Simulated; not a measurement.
This script drives the program, Python API.

Script `c2h6f2si_bde.py`:
```python
'''X-H bond energies and deprotonation of C2H6F2Si without relaxation.'''

import dft


def total_energy(molecule, charge=0, unpaired=0):
    calc = (
        molecule.calculation()
        .basis(gaussian='def2-SVPD')
        .functional('r2scan0')
    )
    if charge:
        calc = calc.charge(charge)
    if unpaired:
        calc = calc.spin('collinear', total=unpaired)
    report = calc.run().report
    if report['published_state_doubts']:
        print('  doubts:', report['published_state_doubts'])
    return report['free_energy_ev']

def without(molecule, index):
    rest = dft.Crystal.molecule()
    for i, site in enumerate(molecule.cartesian_sites):
        if i != index:
            rest = rest.atom(site.symbol, site.position_ang)
    return rest

geometry_ang = [
    ('C', (-1.4942, 0.1821, 0.2645)),
    ('Si', (0.078, 0.2872, -0.6186)),
    ('C', (1.4095, -0.5201, 0.3118)),
    ('F', (0.0066, -0.4322, -2.0397)),
    ('F', (0.4748, 1.8184, -0.8812)),
    ('H', (-1.4923, 0.7458, 1.2219)),
    ('H', (-1.8312, -0.8037, 0.4333)),
    ('H', (-2.2864, 0.7342, -0.3416)),
    ('H', (1.5944, -0.0261, 1.3408)),
    ('H', (2.3915, -0.4639, -0.1963)),
    ('H', (-1.1942, 0.1821, 0.2645)),
]
geometry = dft.Crystal.molecule()
for symbol, xyz in geometry_ang:
    geometry = geometry.atom(symbol, xyz)

whole = total_energy(geometry, 0)
hydrogen = total_energy(dft.Crystal.molecule().atom('H', (0, 0, 0)), 0, 1)
print(f'E(molecule) = {whole:.5f} eV, E(H) = {hydrogen:.5f} eV')
for index in [10]:
    radical = total_energy(without(geometry, index), 0, 1)
    print(f'H{index}: homolysis {96.485332 * (radical + hydrogen - whole):.1f} kJ/mol')
```

It is started by `python c2h6f2si_bde.py`. How long does it take on 1 thread of Intel(R) Xeon(R) Platinum 8259CL CPU @ 2.50GHz (Skylake/Cascade Lake), on a shared host, and how much memory does it need?

It took about 28 s, with a peak of 0.54 GiB, for 3 runs of the engine.

```console
$ python c2h6f2si_bde.py
E(molecule) = -15373.52235 eV, E(H) = -13.58464 eV
H10: homolysis -9253.9 kJ/mol
```

The input holds a mistake (two atoms almost overlap), so what it prints is no property of C2H6F2Si. The geometry is a force-field or estimated start, not a minimum of this method, and the basis set is short of its limit. All parts are taken at fixed geometry, without zero-point energy.

(Lines on the test bed's own set-up are left out of the output.)
